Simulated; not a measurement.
# Ba2N3: a trial structure relaxed, part 2 of 2

Aim: relax Ba2N3 from this start, corundum type (R-3c, No. 167), and see where it ends.

DFT PBE, scalar-relativistic, plane waves, PAW. Earlier steps stand in the parts before.

## 4. The relaxation

The input, input.yaml:

```yaml
crystal:
  lattice:
    - [3.4668505325, 2.0015870882, 5.6923456924]
    - [-3.4668505325, 2.0015870882, 5.6923456924]
    - [0.0, -4.0031741763, 5.6923456924]
  atoms:
    - { symbol: Ba, position: [0.372081013, 0.372081013, 0.372081013] }
    - { symbol: Ba, position: [0.127918987, 0.127918987, 0.127918987] }
    - { symbol: Ba, position: [0.627918987, 0.627918987, 0.627918987] }
    - { symbol: Ba, position: [0.872081013, 0.872081013, 0.872081013] }
    - { symbol: "N", position: [0.5067155213, 0.9932844787, 0.25], spin: 1.66 }
    - { symbol: "N", position: [0.25, 0.5067155213, 0.9932844787], spin: 1.66 }
    - { symbol: "N", position: [0.9932844787, 0.25, 0.5067155213], spin: 1.66 }
    - { symbol: "N", position: [0.4932844787, 0.0067155213, 0.75], spin: 1.66 }
    - { symbol: "N", position: [0.75, 0.4932844787, 0.0067155213], spin: 1.66 }
    - { symbol: "N", position: [0.0067155213, 0.75, 0.4932844787], spin: 1.66 }
basis:
  ecutwfc: 420
kpoints:
  mp_grid: { grid: [6, 6, 6] }
hamiltonian:
  xc: pbe
scf:
  occupations: { method: gaussian, width: 0.1 }
output:
  forces: true
  stress: true
  eigenvalues: true
  populations: true
magnetization:
  spin_polarized: true
relax:
  adjacent_minimum: "off"
  f_tol: 0.01
  max_steps: 80
  cell: { stress_tol: 0.05 }
```

Started as:

```console
$ dft run input.yaml --threads 1 --pin off --max-ram 2560MiB --backend cpu --events-out ev --progress --plain --runs-dir out
```

Standard output:

```text
Warning: RAYON_NUM_THREADS=1 ignored (pool sized by the plan → 1); use --threads N
Engine: dft, x86_64-unknown-linux-gnu
Pseudopotentials: kind: paw
Pseudopotential: Ba, paw, valence charge 10, recommended cutoff 420 eV (normal), Ba.paw
Pseudopotential: N, paw, valence charge 5, recommended cutoff 420 eV (normal), N.paw
Functional definition: PBE
  parameter kappa = 0.804
  parameter beta = 0.06672455060314922
  exchange = pbe_x(kappa = kappa, mu = beta*pi^2/3)
  correlation = pbe_c(beta = beta)
Crystal: 10 atoms, lattice volume = 237.002 Å³
Basis set: ecut = 420 eV, 4645 PW (Γ), exchange–correlation on 96×96×96 points (8 copies of the dense FFT grid, shifted against one another)
Bands: 50, of which v1, the nominal top of the filled ones, is band 35 counted from 1 (34 counted from 0)
Symmetry: 12 space group operations
Space group: R-3c (ITA 167), of the structure as read, at distance tolerance 6.2e-5 Å
Magnetic group: BNS 167.103 (UNI 1333), of the structure as read, at distance tolerance 6.2e-5 Å
k-points: 32 of 216
Non-local potential: Ba, projectors of the file, l = 0: 3, l = 1: 2, l = 2: 2, l = 3: 2
Non-local potential: N, projectors of the file, l = 0: 2, l = 1: 2, l = 2: 1
PAW form: soft (Blöchl's): semilocal exchange-correlation on the pseudo side does not see the compensation charge
PAW one-centre angular grid: Ba, 194 points (default); XC on 64 Gauss nodes
PAW one-centre angular grid: N, 110 points (default); XC on 64 Gauss nodes
Initial density: superposition of atomic densities (chi_scale 0.1, normalization cell, long waves kept (reshape's long-wave potential 0.01 eV rms))
Starting moments: Σ|m| = 9.96 μB on 6 of 10 sites
Initial wavefunctions: pseudopotential atomic-orbital guess
Functional: x = pbe(κ = 0.804, μ = 0.2195149727645171), c = pbe(β = 0.06672455060314922)
SCF iter   1: F=—  HF=-26094.742756 eV  |F-HF|=—  |Δ(HF+E_count)|=         —  Δρ=2.10e-2 (↑2.10e-2 ↓1.91e-2)  dr2=5.32e0  dr2_m=3.08e-2  M=10.000 μB ∫|m|=10.116 μB  β_m=1.00  ethr=3.10e-3  ⟨swp⟩=12.5  Hψ=17908  notcnv=0
preconditioner: auto → Kerker (q_TF=auto, 2.226 Å⁻¹)  [metal: Δε(μ)=0.024 eV  Ē_g=10.961 eV  σ=0.100 eV  W_gap=0.13  n_scr=58 (ndim 8)  ℏωp=19.0 eV  f_vac=0.000  D(μ)=6.96/eV (n_scr^D=58)]
spin=Collinear: Kerker preconditioning applied to the charge; magnetization (m = ρ↑ − ρ↓) channel mixes plain (no charge-response kernel on spin).
SCF iter   2: F=—  HF=-26093.988056 eV  |F-HF|=—  |Δ(HF+E_count)|=   7.55e-1  Δρ=1.29e-2 (↑1.15e-2 ↓1.29e-2)  dr2=2.53e0  dr2_m=7.30e-3  M=10.000 μB ∫|m|=10.176 μB  β_m=1.00  ethr=3.10e-3  ⟨swp⟩=2.3  Hψ=5020  notcnv=0  defer=429
SCF iter   3: F=—  HF=-26093.430664 eV  |F-HF|=—  |Δ(HF+E_count)|=   5.57e-1  Δρ=7.04e-3 (↑7.04e-3 ↓5.44e-3)  dr2=7.73e-1  dr2_m=6.34e-3  M=10.000 μB ∫|m|=10.188 μB  β_m=1.00  ethr=3.10e-3  ⟨swp⟩=3.4  Hψ=4967  notcnv=0  defer=429
SCF iter   4: F=—  HF=-26093.280096 eV  |F-HF|=—  |Δ(HF+E_count)|=   1.51e-1  Δρ=3.05e-3 (↑2.40e-3 ↓3.05e-3)  dr2=7.25e-2  dr2_m=1.52e-3  M=10.000 μB ∫|m|=10.189 μB  β_m=1.00  ethr=1.10e-3  ⟨swp⟩=2.5  Hψ=5287  notcnv=0  defer=429
SCF iter   5: F=—  HF=-26093.312818 eV  |F-HF|=—  |Δ(HF+E_count)|=   3.27e-2  Δρ=2.59e-3 (↑2.10e-3 ↓2.59e-3)  dr2=3.93e-2  dr2_m=5.20e-4  M=10.000 μB ∫|m|=10.188 μB  β_m=1.00  ethr=1.04e-4  ⟨swp⟩=1.2  Hψ=2980  notcnv=0  defer=429
SCF iter   6: F=—  HF=-26093.345574 eV  |F-HF|=—  |Δ(HF+E_count)|=   3.28e-2  Δρ=1.03e-3 (↑1.03e-3 ↓7.11e-4)  dr2=3.69e-3  dr2_m=1.50e-4  M=10.000 μB ∫|m|=10.178 μB  β_m=1.00  ethr=5.61e-5  ⟨swp⟩=2.1  Hψ=5091  notcnv=0  defer=429
SCF iter   7: F=—  HF=-26093.348501 eV  |F-HF|=—  |Δ(HF+E_count)|=   2.93e-3  Δρ=6.15e-4 (↑6.15e-4 ↓4.39e-4)  dr2=1.81e-3  dr2_m=7.34e-5  M=10.000 μB ∫|m|=10.176 μB  β_m=0.30  ethr=5.28e-6  ⟨swp⟩=2.0  Hψ=4067  notcnv=0  defer=429
Mixer restart at iter 7: flushing history
spin-set hold released at iteration 7 (site moments contracting): the magnetisation degrees of freedom join the quasi-Newton model from the next iteration; the mixer history was flushed
SCF iter   8: F=—  HF=-26093.349957 eV  |F-HF|=—  |Δ(HF+E_count)|=   1.46e-3  Δρ=4.62e-4 (↑4.62e-4 ↓3.39e-4)  dr2=1.28e-3  dr2_m=5.83e-5  M=10.000 μB ∫|m|=10.176 μB  β_m=0.65  ethr=2.58e-6  ⟨swp⟩=1.0  Hψ=2771  notcnv=0  defer=429
SCF iter   9: F=—  HF=-26093.351838 eV  |F-HF|=—  |Δ(HF+E_count)|=   1.88e-3  Δρ=1.83e-4 (↑9.41e-5 ↓1.83e-4)  dr2=2.60e-4  dr2_m=1.68e-5  M=10.000 μB ∫|m|=10.175 μB  β_m=0.82  ethr=1.83e-6  ⟨swp⟩=3.0  Hψ=5375  notcnv=0  defer=429
SCF iter  10: F=—  HF=-26093.351982 eV  |F-HF|=—  |Δ(HF+E_count)|=   1.44e-4  Δρ=6.17e-5 (↑4.30e-5 ↓6.17e-5)  dr2=3.48e-5  dr2_m=1.84e-6  M=10.000 μB ∫|m|=10.174 μB  β_m=0.90  ethr=3.72e-7  ⟨swp⟩=2.0  Hψ=4750  notcnv=0  defer=429
SCF iter  11: F=—  HF=-26093.351882 eV  |F-HF|=—  |Δ(HF+E_count)|=   1.00e-4  Δρ=2.70e-5 (↑2.70e-5 ↓1.83e-5)  dr2=4.43e-6  dr2_m=1.30e-7  M=10.000 μB ∫|m|=10.174 μB  β_m=0.81  ethr=4.97e-8  ⟨swp⟩=2.0  Hψ=5136  notcnv=0  defer=429
SCF iter  12: F=—  HF=-26093.351882 eV  |F-HF|=—  |Δ(HF+E_count)|=   3.26e-7  Δρ=7.42e-6 (↑6.87e-6 ↓7.42e-6)  dr2=4.91e-7  dr2_m=8.62e-9  M=10.000 μB ∫|m|=10.174 μB  β_m=0.90  ethr=6.34e-9  ⟨swp⟩=2.1  Hψ=4308  notcnv=0  defer=429
SCF iter  13: F=-26093.351883 eV  HF=-26093.351883 eV  |F-HF|=2.17e-8  |Δ(HF+E_count)|=   7.62e-7  Δρ=1.38e-6 (↑1.01e-6 ↓1.38e-6)  dr2=1.96e-8  dr2_m=4.81e-10  M=10.000 μB ∫|m|=10.174 μB  ethr=1.43e-10  ⟨swp⟩=12.2  Hψ=17838  notcnv=0
SCF 1 converged in 13 iterations: F = -26093.351883 eV  dr2 = 1.96e-8
relax step   1: F+E_penalty+E_count = -26093.35188300 eV  Δ(F+E_penalty+E_count) = +0.000e0 eV  max|allowed force component| = 1.604e-2 eV/Å  Δτ_max = 0.0000 Å  P = +0.077 GPa  Ω = 237.002 Å³  (13 SCF iters, dr2 threshold 1.00e-7 eV, accepted)
[... 15 lines left out ...]
relax step   2: F+E_penalty+E_count = -26093.34919696 eV  Δ(F+E_penalty+E_count) = +2.686e-3 eV  max|allowed force component| = 5.735e-2 eV/Å  Δτ_max = 0.0202 Å  P = -0.257 GPa  Ω = 237.549 Å³  energy of the carried Pulay correction = -7.629e-4 eV  (7 SCF iters, dr2 threshold 3.66e-8 eV, rejected (line search))
[... 14 lines left out ...]
relax step   3: F+E_penalty+E_count = -26093.35238102 eV  Δ(F+E_penalty+E_count) = -4.980e-4 eV  max|allowed force component| = 2.470e-3 eV/Å  Δτ_max = 0.0068 Å  P = -0.012 GPa  Ω = 237.096 Å³  energy of the carried Pulay correction = -1.312e-4 eV  (9 SCF iters, accepted)
[... 11 lines left out ...]
relax step   4: F+E_penalty+E_count = -26093.35248227 eV  Δ(F+E_penalty+E_count) = -1.012e-4 eV  max|allowed force component| = 2.515e-3 eV/Å  Δτ_max = 0.0000 Å  P = -0.011 GPa  Ω = 237.096 Å³  stress off target by 4.13e-2 GPa  SCF on the basis re-selected at this cell (its energy is not comparable with the rows above)  (5 SCF iters)
basis re-selected at this cell: Δ(F+E_penalty+E_count) = -1.012e-4 eV, ΔP = +0.001 GPa vs the last step (what re-selecting the basis moved, of the pressure what is left beyond the Pulay correction that the steps carried, after the strain that the cell walked since its last selection, with what the two solves' SCF thresholds leave and, on support functions, any second-order correction that the steps lacked; it is no measure of the basis error at this ecutwfc). This SCF's stress stands 4.13e-2 GPa from its target on what of the cell is left free (relax.cell.stress_tol is 5.00e-2 GPa) and its largest allowed force component is 2.51e-3 eV/Å (relax.f_tol is 1.00e-2 eV/Å): within both
SCF converged after 5 iterations
Magnetization: 10.0000 μB (40.0000 up, 30.0000 down)
Absolute magnetization: 10.1760 μB (∫|ρ↑−ρ↓|, with the PAW one-centre terms)
Spin contamination: 0.1258 ħ² per cell (⟨S²⟩ above its minimum at these occupations)
Per-site moments (μB) at R_I (Å): [(0.06926292474716918, 1.126583829035425), (0.06926292474716887, 1.1265838290354255), (0.06926292474716904, 1.126583829035425), (0.06926292474716887, 1.126583829035425), (1.5114675228813308, 1.126583829035425), (1.5114675228813321, 1.126583829035425), (1.5114675228813301, 1.1265838290354255), (1.5114675228813306, 1.126583829035425), (1.5114675228813321, 1.126583829035425), (1.511467522881331, 1.1265838290354255)]
Free energy (F): -26093.352482 eV
Harris-Foulkes:  -26093.352482 eV  (|F-HF|=7.28e-12)
Internal energy: -26093.316035 eV  (E = F + TS)
E sigma→0 (E₀):  -26093.334259 eV
Entropy (-TS):   -0.036447 eV (-3.645 meV/atom)
Fermi energy:    6.019275 eV
--- Per-component energies (eV) ---
  E_band       = -229.313890
  E_kinetic    = 1422.862663
  E_local      = -2516.655107  (includes V_loc(G=0)·N_el)
  E_nonlocal   = 512.141284
  E_hartree    = 797.131087
  E_xc         = -1024.411804
  E_vxc        = -988.843020  (∫ρ·V_xc dr)
  E_paw        = -21662.509167  (= ΣΔE_a)
  E_vpaw       = -253.082637  (= ΣTr[D̂ρ^β])
  E_aug_tail   = 0.000507  (compensation charges beyond the density's cutoff)
  E_ewald      = -3621.875498
  E_smearing   = -0.036447  (= −TS)
  E_closure    = 0.000000  (closes the sum)
  Σ components = -26093.352482   (vs F -26093.352482, Δ=0.00e0)
--- Forces (eV/Å), atoms counted from 1 ---
  atom   1  Ba    -0.00000000    -0.00000000    -0.00251464
  atom   2  Ba    -0.00000000     0.00000000     0.00251464
  atom   3  Ba     0.00000000     0.00000000     0.00251464
  atom   4  Ba     0.00000000    -0.00000000    -0.00251464
  atom   5  N     -0.00155759    -0.00000000    -0.00000000
  atom   6  N      0.00077879    -0.00134891     0.00000000
  atom   7  N      0.00077879     0.00134891    -0.00000000
  atom   8  N      0.00155759     0.00000000     0.00000000
  atom   9  N     -0.00077879     0.00134891    -0.00000000
  atom  10  N     -0.00077879    -0.00134891     0.00000000
  max |Σ_I F_I| component: 5.10e-18 eV/Å
--- Stress (GPa, compression-positive) ---
        0.004243       0.000000       0.000000
        0.000000       0.004243      -0.000000
        0.000000      -0.000000      -0.041258
  P = ⅓ Tr σ = -0.0109 GPa (-0.109 kbar)
--- Band table (eV; the first three rows and the last of 64) ---
  k-point 0 ↑: bands = ["-19.9642", "-19.8591", "-19.8588", "-19.8124", "-7.9422", "-7.8604", "-7.8604", "-7.3761", "-7.2543", "-7.2543", "-5.5267", "-5.5267", "-5.3266", "-5.2006", "-5.0042", "-4.9996", "-4.9996", "-4.8421", "-4.8421", "-3.9801", "-3.8815", "-3.8815", "3.6959", "3.8950", "3.9631", "3.9631", "3.9977", "3.9977", "4.0505", "4.1942", "4.1942", "4.3289", "4.3289", "4.7590", "4.7715", "4.7715", "4.8387", "4.9922", "5.1182", "5.1182", "9.3342", "9.9295", "10.4647", "10.4647", "10.9518", "10.9518", "11.6187", "11.6975", "11.6975", "11.8487"]
[... 3 lines left out ...]
--- Relaxed structure (3 steps of the walk, 2 accepted, 1 SCFs on fresh bases) ---
  F+E_penalty+E_count = -26093.35248227 eV   max|allowed force component| = 2.515e-3 eV/Å   (the final SCF, on the basis selected at the relaxed cell)
  cell:  # Å, volume = 237.0960 Å³
    - [3.4704851918839097, 2.003685559769424, 5.6826812076883515]
    - [-3.4704851918839097, 2.003685559769424, 5.6826812076883515]
    - [-3.1145903865796896e-35, -4.0073711194889325, 5.682681207705951]
  atoms:
    - { symbol: Ba, position: [0.37239773598370246, 0.37239773598370246, 0.3723977359837024] }
    - { symbol: Ba, position: [0.12760226401629748, 0.12760226401629748, 0.12760226401629748] }
    - { symbol: Ba, position: [0.6276022640162973, 0.6276022640162973, 0.6276022640162974] }
    - { symbol: Ba, position: [0.8723977359837023, 0.8723977359837023, 0.8723977359837023] }
    - { symbol: N, position: [0.5057288435502911, 0.9942711564497084, 0.25] }
    - { symbol: N, position: [0.2499999999999999, 0.5057288435502912, 0.9942711564497081] }
    - { symbol: N, position: [0.9942711564497085, 0.24999999999999978, 0.5057288435502912] }
    - { symbol: N, position: [0.49427115644970854, 0.005728843550291407, 0.7499999999999998] }
    - { symbol: N, position: [0.7499999999999998, 0.4942711564497084, 0.005728843550291518] }
    - { symbol: N, position: [0.005728843550291296, 0.75, 0.4942711564497085] }
--- Löwdin populations: 10 sites ---
  site symbol       q [e]    m [muB]
     0     Ba      8.2563     0.0247
     1     Ba      8.2563     0.0247
     2     Ba      8.2563     0.0247
     3     Ba      8.2563     0.0247
     4      N      5.9400     1.6783
     5      N      5.9400     1.6783
     6      N      5.9400     1.6783
     7      N      5.9400     1.6783
     8      N      5.9400     1.6783
     9      N      5.9400     1.6783
  spilling = 0.019064 (of n_electrons = 70.000000)
```

Run time: 2.7 min. Hardware: 1 thread of Intel Xeon Platinum 8488C (Sapphire Rapids), shared host; peak memory 0.92 GiB.

Relaxation path:

```csv
step,E - E(step 1) (eV/cell),largest force component (eV/Å),pressure (GPa),volume (Å³)
1,0.0000,0.0160,0.08,237.00
2,0.0027,0.0573,-0.26,237.55
3,-0.0005,0.0025,-0.01,237.10
4,-0.0006,0.0025,-0.01,237.10
```

Step 1 is the start. Step 4 repeats the geometry before it on a plane-wave basis chosen anew for that cell, so its energy need not be comparable with the rows above. Step 2 was tried and not accepted.

Lengths and angles in the start's conventional setting:

|  | before | after | change |
| --- | --- | --- | --- |
| a (Å) | 6.934 | 6.941 | +0.1 % |
| b (Å) | 6.934 | 6.941 | +0.1 % |
| c (Å) | 17.077 | 17.048 | -0.2 % |
| volume (Å³/atom) | 23.70 | 23.71 | 0.0 % |
| shortest distance (Å) | 2.726 | 2.731 | +0.2 % |
| space group (0.01 Å) | R-3c | R-3c | same |

Forces and stress were held to the start's 12 operations: a distortion of lower symmetry was not tested.

By site:

```
atom  moment in the atom's sphere (μB)  Löwdin electrons
 Ba1                              0.07              8.26
 Ba2                              0.07              8.26
 Ba3                              0.07              8.26
 Ba4                              0.07              8.26
  N5                              1.51              5.94
  N6                              1.51              5.94
  N7                              1.51              5.94
  N8                              1.51              5.94
  N9                              1.51              5.94
 N10                              1.51              5.94
```

The Löwdin counts miss 1.33 of the 70 electrons, which the atomic orbitals do not span, so they are no charges.

## 5. Results

The summary covers parts 1 to 2. Changes of volume or cell count from the first structure of part 1.

Formation energies count from the elements, computed with the same settings in runs not shown here.

```
                          quantity                                                                        value
               cell (conventional)  a = 6.941 Å, b = 6.941 Å, c = 17.048 Å, α = 90.00°, β = 90.00°, γ = 120.00°
                       space group                                                               R-3c (No. 167)
                            volume                                                                23.71 Å³/atom
                   gap on the mesh                                                                 none (metal)
formation energy from the elements                                                               +0.890 eV/atom
                    largest moment                                                                      1.51 μB
```

What this shows: The space group stayed R-3c, and from the first guess the volume went from 19.64 to 23.71 Å³/atom. The formation energy of +0.89 eV/atom is positive, so the elements lie lower than this structure; another structure of the compound can lie lower.
